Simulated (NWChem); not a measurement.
Molecule: C$_{3}$H$_{3}$Br; SMILES BrC=C=C

```xyz
7

C      0.4338     2.8918     0.0000
C     -0.1870     1.7305     0.0000
C     -0.8109     0.5746     0.0000
Br     0.1110    -1.0986     0.0000
H      0.7037     3.4000    -0.9425
H      0.7037     3.4000     0.9425
H     -1.9065     0.4679     0.0000
```
Atoms are numbered in this order, from 1.

Computed with NWChem. Pople sets run with spherical d functions. The geometry was optimised at PBE-D3(BJ)/def2-SVP. B3LYP is NWChem's, with the RPA form of VWN correlation. Vertical excitations in the gas phase; the lowest state need not have the same character in each row.

For level BHandHLYP/6-31G*, TDA:

lowest excitation, singlet (eV): 4.80
orbital gap (eV): 8.36

Task: Estimate the same quantities for level B3LYP/6-31G*, TDA.

Result: lowest excitation, singlet (eV): 4.48
orbital gap (eV): 5.75
